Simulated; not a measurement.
**Ir3Ru2: properties of a relaxed candidate**

Aim: for this structure of Ir3Ru2, compute bands, density of states and charges, tighten the relaxation and test it by its phonons.

Method: DFT PBE, scalar-relativistic, plane waves, PAW.

## (1) The starting structure

It takes space group P-6m2 (No. 187, hexagonal). The conventional cell has a = 2.739 Å, b = 2.739 Å, c = 21.892 Å, α = 90.00°, β = 90.00°, γ = 120.00°. Around Ru (site symmetry -6m2) lie 6 Ir at 2.68 Å and 6 Ru at 2.74 Å. Around Ru (site symmetry -6m2) lie 6 Ir at 2.69 Å and 6 Ru at 2.74 Å. Ru (site symmetry 3m) has 6 Ir at 2.68 to 2.70 Å and 6 Ru at 2.74 Å in its first shell of neighbours. Ir (site symmetry 3m) has 6 Ru at 2.69 to 2.70 Å and 6 Ir at 2.74 Å in its first shell of neighbours. Ir (site symmetry 3m) has 3 Ru at 2.68 Å and 9 Ir at 2.74 to 2.76 Å in its first shell of neighbours.

Coordinates:

```cif
data_structure
_symmetry_space_group_name_H-M 'P 1'
_symmetry_Int_Tables_number 1
_cell_length_a 2.7389
_cell_length_b 2.7389
_cell_length_c 21.8917
_cell_angle_alpha 90.000
_cell_angle_beta 90.000
_cell_angle_gamma 120.000
_cell_volume 142.22
loop_
_atom_site_label
_atom_site_type_symbol
_atom_site_fract_x
_atom_site_fract_y
_atom_site_fract_z
_atom_site_occupancy
Ru1 Ru 0.33333 0.66667 0.50000 1
Ru2 Ru 0.66667 0.33333 0.00000 1
Ru3 Ru 0.66667 0.33333 0.19917 1
Ru4 Ru 0.66667 0.33333 0.80083 1
Ir1 Ir 0.33333 0.66667 0.09946 1
Ir2 Ir 0.33333 0.66667 0.29778 1
Ir3 Ir 0.33333 0.66667 0.70222 1
Ir4 Ir 0.33333 0.66667 0.90054 1
Ir5 Ir 0.66667 0.33333 0.40133 1
Ir6 Ir 0.66667 0.33333 0.59867 1
```

The cell was relaxed beforehand at this level, from a generated guess; it needn't be the stable form of this composition. At a tolerance of 0.05 Å it has space group P-6m2 (No. 187); it has 14.22 Å³/atom, an uncorrected energy of -0.01 eV/atom over the elements.

## (2) Bands, states and charges

The input, input.yaml:

```yaml
crystal:
  lattice:
    - [2.7389021067, 0.0, 0.0]
    - [-1.3694510534, 2.3719588029, 0.0]
    - [0.0, 0.0, 21.8917327343]
  atoms:
    - { symbol: Ru, position: [0.3333333333, 0.6666666667, 0.5] }
    - { symbol: Ru, position: [0.6666666667, 0.3333333333, 0.0] }
    - { symbol: Ru, position: [0.6666666667, 0.3333333333, 0.1991682562] }
    - { symbol: Ru, position: [0.6666666667, 0.3333333333, 0.8008317438] }
    - { symbol: Ir, position: [0.3333333333, 0.6666666667, 0.0994587709] }
    - { symbol: Ir, position: [0.3333333333, 0.6666666667, 0.2977783966] }
    - { symbol: Ir, position: [0.3333333333, 0.6666666667, 0.7022216034] }
    - { symbol: Ir, position: [0.3333333333, 0.6666666667, 0.9005412291] }
    - { symbol: Ir, position: [0.6666666667, 0.3333333333, 0.4013329537] }
    - { symbol: Ir, position: [0.6666666667, 0.3333333333, 0.5986670463] }
basis:
  ecutwfc: 420
kpoints:
  mp_grid: { grid: [18, 18, 2] }
  band_path:
    path:
      - [[0.0, 0.0, 0.0], [0.5, 0.0, 0.0], [0.33333333, 0.33333333, 0.0], [0.0, 0.0, 0.0], [0.0, 0.0, 0.5], [0.5, 0.0, 0.5], [0.33333333, 0.33333333, 0.5], [0.0, 0.0, 0.5]]
      - [[0.5, 0.0, 0.5], [0.5, 0.0, 0.0]]
      - [[0.33333333, 0.33333333, 0.5], [0.33333333, 0.33333333, 0.0]]
    npoints: 14
hamiltonian:
  xc: pbe
scf:
  occupations: { method: gaussian, width: 0.1 }
  n_extra_bands: 25
output:
  forces: true
  stress: true
  eigenvalues: true
  populations: true
  dos: { projected: true, de: 0.02, nscf_kmesh: { grid: [22, 22, 3] } }
  bader: true
  write_density: true
  write_potential: true
  elf: true
  volumetric_format: npy
```

Launch:

```console
dft run input.yaml --threads 4 --pin off --max-ram 8192MiB --backend cpu --events-out ev --progress --plain --runs-dir out
```

The log of the run:

```text
Warning: RAYON_NUM_THREADS=4 ignored (pool sized by the plan → 4); use --threads N
scf.n_extra_bands = 25 over 83 filled bands (N_el = 166.0): the run solves 108 bands
Engine: dft, x86_64-unknown-linux-gnu
Pseudopotentials: kind: paw
Pseudopotential: Ru, paw, valence charge 16, recommended cutoff 420 eV (normal), Ru.paw
Pseudopotential: Ir, paw, valence charge 17, recommended cutoff 420 eV (normal), Ir.paw
Functional definition: PBE
  parameter kappa = 0.804
  parameter beta = 0.06672455060314922
  exchange = pbe_x(kappa = kappa, mu = beta*pi^2/3)
  correlation = pbe_c(beta = beta)
Crystal: 10 atoms, lattice volume = 142.221 Å³
Basis set: ecut = 420 eV, 2791 PW (Γ), exchange–correlation on 40×40×300 points (8 copies of the dense FFT grid, shifted against one another)
Bands: 108, of which v1, the nominal top of the filled ones, is band 83 counted from 1 (82 counted from 0)
Symmetry: 12 space group operations
Space group: P-6m2 (ITA 187), of the structure as read, at distance tolerance 5.2e-5 Å
k-points: 74 of 648 (time reversal used)
Non-local potential: Ru, projectors of the file, l = 0: 3, l = 1: 2, l = 2: 2, l = 3: 1
Non-local potential: Ir, projectors of the file, l = 0: 3, l = 1: 2, l = 2: 2, l = 3: 1
PAW form: soft (Blöchl's): semilocal exchange-correlation on the pseudo side does not see the compensation charge
PAW one-centre angular grid: Ru, 590 points (default); XC on 64 Gauss nodes
PAW one-centre angular grid: Ir, 590 points (default); XC on 64 Gauss nodes
Initial density: superposition of atomic densities (neutral atoms: chi_scale 0, normalization atom), corrected by the library's trained network
Initial wavefunctions: pseudopotential atomic-orbital guess
Functional: x = pbe(κ = 0.804, μ = 0.2195149727645171), c = pbe(β = 0.06672455060314922)
SCF iter   1: F=—  HF=-95126.790324 eV  |F-HF|=—  |Δ(HF+E_count)|=         —  Δρ=8.54e-3  dr2=5.88e-1  ethr=1.77e-3  ⟨swp⟩=5.2  Hψ=25893  notcnv=0  defer=340
preconditioner: auto → Kerker (q_TF=auto, 2.800 Å⁻¹)  [metal: Δε(μ)=0.003 eV  Ē_g=8.611 eV  σ=0.100 eV  W_gap=0.02  n_scr=60 (ndim 8)  ℏωp=28.9 eV  f_vac=0.000  D(μ)=10.84/eV (n_scr^D=138)]
SCF iter   2: F=—  HF=-95126.805961 eV  |F-HF|=—  |Δ(HF+E_count)|=   1.56e-2  Δρ=4.94e-3  dr2=2.20e-1  ethr=3.54e-4  ⟨swp⟩=1.0  Hψ=9250  notcnv=0  defer=409
SCF iter   3: F=—  HF=-95126.811365 eV  |F-HF|=—  |Δ(HF+E_count)|=   5.40e-3  Δρ=5.07e-4  dr2=5.64e-3  ethr=1.33e-4  ⟨swp⟩=1.0  Hψ=6952  notcnv=0  defer=409
SCF iter   4: F=—  HF=-95126.811290 eV  |F-HF|=—  |Δ(HF+E_count)|=   7.53e-5  Δρ=1.81e-4  dr2=1.27e-3  ethr=3.40e-6  ⟨swp⟩=1.0  Hψ=6952  notcnv=0  defer=409
SCF iter   5: F=—  HF=-95126.811279 eV  |F-HF|=—  |Δ(HF+E_count)|=   1.07e-5  Δρ=8.97e-5  dr2=4.47e-5  ethr=7.67e-7  ⟨swp⟩=1.0  Hψ=6952  notcnv=0  defer=409
SCF iter   6: F=—  HF=-95126.811307 eV  |F-HF|=—  |Δ(HF+E_count)|=   2.83e-5  Δρ=2.04e-5  dr2=5.36e-6  ethr=2.69e-8  ⟨swp⟩=2.0  Hψ=8259  notcnv=0  defer=412
SCF iter   7: F=—  HF=-95126.811307 eV  |F-HF|=—  |Δ(HF+E_count)|=   3.18e-8  Δρ=4.68e-6  dr2=1.80e-7  ethr=3.23e-9  ⟨swp⟩=1.1  Hψ=6965  notcnv=0  defer=412
SCF iter   8: F=-95126.811307 eV  HF=-95126.811307 eV  |F-HF|=1.03e-8  |Δ(HF+E_count)|=   6.45e-9  Δρ=1.17e-6  dr2=1.13e-8  ethr=6.02e-11  ⟨swp⟩=12.4  Hψ=49177  notcnv=0
SCF 1 converged in 8 iterations: F = -95126.811307 eV  dr2 = 1.13e-8
NSCF: frozen V_eff on 129 k-points
NSCF: frozen V_eff on 104 k-points
SCF converged after 8 iterations
Free energy (F): -95126.811307 eV
Harris-Foulkes:  -95126.811307 eV  (|F-HF|=1.03e-8)
Internal energy: -95126.757399 eV  (E = F + TS)
E sigma→0 (E₀):  -95126.784353 eV
Entropy (-TS):   -0.053908 eV (-5.391 meV/atom)
Fermi energy:    24.419280 eV
--- Per-component energies (eV) ---
  E_band       = -805.201785
  E_kinetic    = 5787.523211
  E_local      = -11661.577375  (includes V_loc(G=0)·N_el)
  E_nonlocal   = 1807.653451
  E_hartree    = 4146.695434
  E_xc         = -2368.576642
  E_vxc        = -2755.628438  (∫ρ·V_xc dr)
  E_paw        = -69182.527430  (= ΣΔE_a)
  E_vpaw       = -2276.563833  (= ΣTr[D̂ρ^β])
  E_aug_tail   = -0.000324  (compensation charges beyond the density's cutoff)
  E_ewald      = -23655.947725
  E_smearing   = -0.053908  (= −TS)
  E_closure    = 0.000000  (closes the sum)
  Σ components = -95126.811307   (vs F -95126.811307, Δ=0.00e0)
--- Forces (eV/Å), atoms counted from 1 ---
  atom   1  Ru     0.00000000     0.00000000     0.00000000
  atom   2  Ru     0.00000000    -0.00000000    -0.00000000
  atom   3  Ru     0.00000000    -0.00000000     0.00037344
  atom   4  Ru    -0.00000000    -0.00000000    -0.00037344
  atom   5  Ir    -0.00000000     0.00000000     0.00018853
  atom   6  Ir     0.00000000     0.00000000     0.00112840
  atom   7  Ir     0.00000000     0.00000000    -0.00112840
  atom   8  Ir    -0.00000000     0.00000000    -0.00018853
  atom   9  Ir    -0.00000000    -0.00000000    -0.00080923
  atom  10  Ir    -0.00000000    -0.00000000     0.00080923
  max |Σ_I F_I| component: 3.70e-17 eV/Å
--- Stress (GPa, compression-positive) ---
       -0.005591       0.000000      -0.000000
        0.000000      -0.005591       0.000000
       -0.000000       0.000000      -0.015334
  P = ⅓ Tr σ = -0.0088 GPa (-0.088 kbar)
--- Band table (eV; the first three rows and the last of 74) ---
  k-point 0: bands = ["-68.4854", "-68.4854", "-68.4511", "-68.4511", "-68.4251", "-68.4250", "-48.8884", "-48.8410", "-48.8410", "-48.8131", "-25.5151", "-25.5082", "-25.3979", "-25.3851", "-25.1857", "-25.1782", "-25.0697", "-25.0697", "-25.0694", "-25.0694", "-25.0481", "-25.0481", "-25.0480", "-25.0480", "-25.0027", "-25.0027", "-25.0025", "-25.0025", "-18.9448", "-18.8968", "-18.8901", "-18.8505", "-18.4783", "-18.4783", "-18.4356", "-18.4356", "-18.4356", "-18.4356", "-18.4110", "-18.4110", "14.1618", "14.4630", "14.8008", "15.4553", "15.9676", "16.3243", "17.5067", "17.6695", "17.7046", "17.9677", "20.1854", "20.5611", "20.5692", "20.5692", "20.6669", "20.6669", "20.6984", "20.6984", "20.8481", "20.8481", "20.8580", "20.8580", "20.8761", "20.8859", "20.8859", "21.0436", "21.2416", "21.2437", "21.4334", "21.4334", "21.4448", "21.6733", "21.6733", "21.6867", "21.6867", "21.9466", "21.9466", "22.3334", "22.3334", "22.8772", "22.8772", "22.8989", "22.8989", "23.0479", "23.0837", "23.8215", "23.8215", "23.8344", "23.8344", "24.4269", "24.5020", "24.5020", "24.7451", "24.7451", "24.9451", "24.9451", "24.9751", "24.9751", "25.0287", "25.0287", "32.5298", "34.3461", "34.6465", "37.6353", "37.6810", "37.6986", "37.8410", "37.8724"]
  k-point 1: bands = ["-68.4854", "-68.4854", "-68.4511", "-68.4511", "-68.4250", "-68.4250", "-48.8884", "-48.8410", "-48.8410", "-48.8131", "-25.5150", "-25.5083", "-25.3978", "-25.3851", "-25.1857", "-25.1782", "-25.0697", "-25.0697", "-25.0694", "-25.0694", "-25.0481", "-25.0481", "-25.0480", "-25.0480", "-25.0027", "-25.0027", "-25.0025", "-25.0025", "-18.9448", "-18.8968", "-18.8901", "-18.8505", "-18.4783", "-18.4783", "-18.4356", "-18.4356", "-18.4356", "-18.4356", "-18.4110", "-18.4110", "14.1834", "14.3940", "14.9111", "15.3409", "16.0557", "16.2887", "17.5420", "17.5727", "17.8016", "17.9323", "20.2540", "20.3705", "20.5783", "20.5783", "20.6277", "20.6277", "20.7596", "20.7596", "20.8043", "20.8043", "20.8521", "20.8521", "20.9037", "20.9037", "20.9998", "21.0358", "21.1050", "21.2665", "21.4438", "21.4438", "21.6198", "21.6198", "21.7368", "21.7368", "21.9254", "21.9254", "22.0309", "22.0584", "22.5036", "22.5036", "22.5125", "22.5125", "23.3376", "23.3376", "23.3651", "23.3651", "23.9229", "24.1041", "24.2168", "24.2168", "24.2945", "24.2945", "24.8244", "24.8244", "24.9220", "24.9220", "24.9705", "24.9705", "25.0294", "25.0294", "32.9010", "33.3039", "35.9778", "36.5783", "37.6327", "37.6570", "37.8985", "38.0179"]
  k-point 2: bands = ["-68.4843", "-68.4842", "-68.4498", "-68.4498", "-68.4241", "-68.4240", "-48.8856", "-48.8383", "-48.8383", "-48.8103", "-25.5108", "-25.5043", "-25.3952", "-25.3829", "-25.1879", "-25.1805", "-25.0867", "-25.0866", "-25.0738", "-25.0735", "-25.0627", "-25.0626", "-25.0528", "-25.0527", "-25.0193", "-25.0193", "-25.0062", "-25.0060", "-18.9423", "-18.8938", "-18.8875", "-18.8484", "-18.4984", "-18.4830", "-18.4558", "-18.4558", "-18.4404", "-18.4404", "-18.4312", "-18.4158", "14.2807", "14.5787", "14.9180", "15.5704", "16.0820", "16.4435", "17.5932", "17.7595", "17.7962", "18.0653", "20.1416", "20.4375", "20.4843", "20.5180", "20.5550", "20.6529", "20.6849", "20.6957", "20.7529", "20.7811", "20.7847", "20.9272", "20.9375", "20.9542", "20.9703", "20.9925", "21.1827", "21.2438", "21.3600", "21.4974", "21.5756", "21.5949", "21.7096", "21.7369", "21.7564", "21.8780", "22.0190", "22.2041", "22.2618", "22.7157", "22.7334", "22.8380", "22.8670", "22.9161", "22.9504", "23.6000", "23.8028", "23.8101", "23.8569", "23.8843", "24.5033", "24.6412", "24.7430", "24.8508", "24.9788", "25.0015", "25.0658", "25.3892", "25.4021", "25.9785", "32.5170", "34.3574", "34.6511", "37.6695", "37.8692", "37.8762", "38.0470", "38.0683"]
  k-point 73: bands = ["-68.4418", "-68.4418", "-68.3968", "-68.3968", "-68.3922", "-68.3922", "-48.7860", "-48.7387", "-48.7387", "-48.7106", "-25.4625", "-25.4599", "-25.4581", "-25.4561", "-25.4560", "-25.4556", "-25.4555", "-25.4534", "-25.4525", "-25.4523", "-25.3621", "-25.3615", "-25.3033", "-25.2992", "-25.2185", "-25.2167", "-25.2158", "-25.2146", "-18.9338", "-18.9336", "-18.8926", "-18.8914", "-18.8913", "-18.8913", "-18.8667", "-18.8658", "-18.8500", "-18.7952", "-18.7944", "-18.7601", "18.1464", "18.2364", "18.6812", "18.6990", "18.7228", "18.8044", "18.8070", "18.8404", "18.9309", "19.0119", "19.0593", "19.1094", "19.1100", "19.2974", "19.4431", "19.4804", "19.7449", "19.7694", "19.8617", "19.8770", "20.4596", "20.4761", "20.4905", "20.4958", "20.7584", "20.8594", "20.8731", "20.9450", "21.2902", "21.3971", "22.0059", "22.1751", "22.5777", "22.6755", "22.7107", "22.7520", "23.4530", "23.6396", "24.6837", "24.6906", "24.7230", "24.7377", "24.8235", "24.8581", "24.8899", "24.9182", "24.9416", "25.0465", "25.0506", "25.1360", "29.1085", "29.2773", "29.4167", "30.0542", "30.1389", "30.6718", "30.8637", "30.9244", "31.0784", "31.3021", "31.7998", "31.8319", "32.4730", "32.5730", "32.8035", "33.5946", "34.2514", "34.4044"]
--- Löwdin populations: 10 sites ---
  site symbol       q [e]
     0     Ru     15.9872
     1     Ru     16.0057
     2     Ru     15.9982
     3     Ru     15.9982
     4     Ir     16.6987
     5     Ir     16.7544
     6     Ir     16.7544
     7     Ir     16.6987
     8     Ir     16.7576
     9     Ir     16.7576
  spilling = 0.009574 (of n_electrons = 166.000000)
--- Bader charges: 10 sites ---
  site symbol  charge [e]  shift [e]
     0     Ru      0.2212     0.0005
     1     Ru      0.1920     0.0003
     2     Ru      0.2045     0.0004
     3     Ru      0.2045     0.0004
     4     Ir     -0.1922     0.0003
     5     Ir     -0.1080     0.0002
     6     Ir     -0.1080     0.0002
     7     Ir     -0.1922     0.0003
     8     Ir     -0.1109     0.0002
     9     Ir     -0.1109     0.0002
  estimated error of the sums over rays = 3.3e-4 e
```

Run time: 3.3 min. Hardware: 4 threads of Intel Xeon at 2.50GHz (Skylake/Cascade Lake), shared host; peak memory 1.7 GiB.

By site:

```csv
atom,Löwdin electrons,Bader charge (e),Bader volume (Å³)
Ru1,15.99,+0.22,13.2
Ru2,16.01,+0.19,13.3
Ru3,16.00,+0.20,13.2
Ru4,16.00,+0.20,13.2
Ir5,16.70,-0.19,15.0
Ir6,16.75,-0.11,14.8
Ir7,16.75,-0.11,14.8
Ir8,16.70,-0.19,15.0
Ir9,16.76,-0.11,14.8
Ir10,16.76,-0.11,14.8
```

The Löwdin counts miss 1.59 of the 166 electrons, which the atomic orbitals do not span, so they are no charges.


| point | band 76 | band 77 | band 78 | band 79 | band 80 | band 81 | band 82 | band 83 |
| --- | --- | --- | --- | --- | --- | --- | --- | --- |
| Γ | -2.47 | -2.47 | -2.09 | -2.09 | -1.54 | -1.54 | -1.52 | -1.52 |
| M | 0.40 | 0.41 | 0.45 | 0.71 | 0.80 | 0.94 | 0.94 | 0.94 |
| K | -1.48 | -1.39 | -0.19 | -0.14 | 0.26 | 0.27 | 0.31 | 0.33 |
| Γ | -2.47 | -2.47 | -2.09 | -2.09 | -1.54 | -1.54 | -1.52 | -1.52 |
| A | -2.49 | -2.39 | -2.36 | -1.92 | -1.92 | -1.91 | -1.91 | -1.08 |
| L | -0.12 | 0.30 | 0.34 | 0.76 | 0.76 | 0.93 | 0.94 | 1.00 |
| H | -1.67 | -0.97 | -0.78 | 0.26 | 0.27 | 0.30 | 0.32 | 0.40 |
| A | -2.49 | -2.39 | -2.36 | -1.92 | -1.92 | -1.91 | -1.91 | -1.08 |
| L | -0.12 | 0.30 | 0.34 | 0.76 | 0.76 | 0.93 | 0.94 | 1.00 |
| M | 0.40 | 0.41 | 0.45 | 0.71 | 0.80 | 0.94 | 0.94 | 0.94 |
| H | -1.67 | -0.97 | -0.78 | 0.26 | 0.27 | 0.30 | 0.32 | 0.40 |
| K | -1.48 | -1.39 | -0.19 | -0.14 | 0.26 | 0.27 | 0.31 | 0.33 |

States per cell in windows of 1 eV, from dos.tsv and pdos.tsv (zero at the Fermi level):

```csv
from,to,total,Ru 4d,Ir 6s,Ir 5d
-8,-7,4.14,0.52,1.40,1.82
-7,-6,9.76,2.15,0.97,5.86
-6,-5,12.06,3.55,0.48,7.16
-5,-4,11.41,3.77,0.32,6.81
-4,-3,14.08,4.77,0.42,8.36
-3,-2,15.34,6.36,0.37,7.80
-2,-1,9.36,3.97,0.23,4.56
-1,0,8.23,3.51,0.13,4.22
0,1,14.88,6.52,0.23,7.79
1,2,6.72,3.05,0.44,2.75
2,3,2.77,0.57,0.57,0.76
3,4,2.49,0.31,0.58,0.50
4,5,2.39,0.19,0.69,0.31
5,6,2.33,0.13,0.55,0.20
```

Below -8 eV lie 82 or so more states.

Density in a lattice plane of the grid's cell (edges 2.74 and 21.89 Å, at 0.333 of the third edge), which holds Ru and Ir.

Ten even steps from ' ' (0.29 e/Å³) to '@' (9.99 e/Å³):
```
            
  ....      
            
      **@@**
            
  ....      
            
    ..**%%**
            
  ..        
            
    ..**%%**
            
  ....      
            
      **@@**
            
  ....      
            
      **@@**
```
Columns run along the first of these edges and rows up along the second, over one cell in 6 and 20 even steps from the bottom left corner. Atoms in the plane (fractional): Ru at (0.67, 0.00), Ru at (0.67, 0.20), Ru at (0.67, 0.80), Ir at (0.67, 0.40), Ir at (0.67, 0.60).

ELF in the same plane.

Values, 12 rows by 6 columns:
```
0.32 0.40 0.33 0.28 0.30 0.29
0.23 0.29 0.24 0.41 0.54 0.40
0.31 0.29 0.31 0.25 0.22 0.25
0.27 0.25 0.27 0.30 0.28 0.30
0.32 0.33 0.34 0.67 0.61 0.65
0.36 0.50 0.37 0.23 0.27 0.23
0.32 0.33 0.34 0.67 0.61 0.65
0.27 0.25 0.27 0.30 0.28 0.30
0.31 0.29 0.31 0.25 0.22 0.25
0.23 0.29 0.24 0.41 0.54 0.40
0.32 0.40 0.33 0.28 0.30 0.29
0.36 0.29 0.37 0.66 0.23 0.63
```
Columns run along the first of these edges and rows up along the second, over one cell in 6 and 12 even steps from the bottom left corner. Atoms in the plane (fractional): Ru at (0.67, 0.00), Ru at (0.67, 0.20), Ru at (0.67, 0.80), Ir at (0.67, 0.40), Ir at (0.67, 0.60).

Both are smooth fields of the valence electrons: close to the nuclei they are not physical.

## (3) Variant: ecutwfc 250 eV

Changes to input.yaml since step 2:

```diff
@@ -17,11 +17,5 @@
 basis:
-  ecutwfc: 420
+  ecutwfc: "250 eV"
 kpoints:
   mp_grid: { grid: [18, 18, 2] }
-  band_path:
-    path:
-      - [[0.0, 0.0, 0.0], [0.5, 0.0, 0.0], [0.33333333, 0.33333333, 0.0], [0.0, 0.0, 0.0], [0.0, 0.0, 0.5], [0.5, 0.0, 0.5], [0.33333333, 0.33333333, 0.5], [0.0, 0.0, 0.5]]
-      - [[0.5, 0.0, 0.5], [0.5, 0.0, 0.0]]
-      - [[0.33333333, 0.33333333, 0.5], [0.33333333, 0.33333333, 0.0]]
-    npoints: 14
 hamiltonian:
@@ -30,13 +24,5 @@
   occupations: { method: gaussian, width: 0.1 }
-  n_extra_bands: 25
 output:
   forces: true
+  eigenvalues: true
   stress: true
-  eigenvalues: true
-  populations: true
-  dos: { projected: true, de: 0.02, nscf_kmesh: { grid: [22, 22, 3] } }
-  bader: true
-  write_density: true
-  write_potential: true
-  elf: true
-  volumetric_format: npy
```

Launch:

```console
dft run input.yaml --threads 4 --pin off --max-ram 8192MiB --backend cpu --events-out ev --progress --plain --runs-dir out
```

The log of the run (excerpt; [...] marks lines left out):

```text
Warning: basis.ecutwfc = 250 eV is below the records' recommended 420 eV, and the density's cutoff is lower with it unless basis.ecutrho_ratio is high enough to keep the records' density cutoff: compare with a run at a higher cutoff
Warning: RAYON_NUM_THREADS=4 ignored (pool sized by the plan → 4); use --threads N
[...]
[... 4 set-up lines as earlier in the session ...]
[...]
  atom   2  Ru    -0.00000000    -0.00000000    -0.00000000
  atom   3  Ru    -0.00000000    -0.00000000    -0.02665900
  atom   4  Ru    -0.00000000    -0.00000000     0.02665900
  atom   5  Ir     0.00000000     0.00000000     0.00471080
  atom   6  Ir     0.00000000    -0.00000000     0.11696401
  atom   7  Ir     0.00000000     0.00000000    -0.11696401
  atom   8  Ir     0.00000000     0.00000000    -0.00471080
[...]
--- Stress (GPa, compression-positive) ---
        8.217515       0.000000      -0.000000
       -0.000000       8.217515       0.000000
       -0.000000       0.000000      11.917309
  P = ⅓ Tr σ = 9.4508 GPa (94.508 kbar)
--- Band table (eV; the first three rows and the last of 74) ---
[...]
```

Wall time 18 s (4 threads of Intel Xeon at 2.50GHz (Skylake/Cascade Lake), shared host); peak memory 0.72 GiB.

```csv
run,ending,energy change,pressure (GPa),gap (eV),force (eV/Å),cycles,time
step 2,converged,0,0.0,0.00,0.00,8,3.3 min
variant,converged,+1.52 eV/atom,9.5,0.00,0.12,8,18 s
```

Changing the cutoff moves the energy by +1.52 eV/atom, and the pressure goes from 0.0 to 9.5 GPa and the largest force goes from 0.00 to 0.12 eV/Å. The lower cutoff gives the higher energy: the smaller basis describes the state less well. The log warns that the cutoff is under what these potentials recommend, so the shift is basis error. The variant is not converged in its settings.

(Continued in part 2 of 3.)
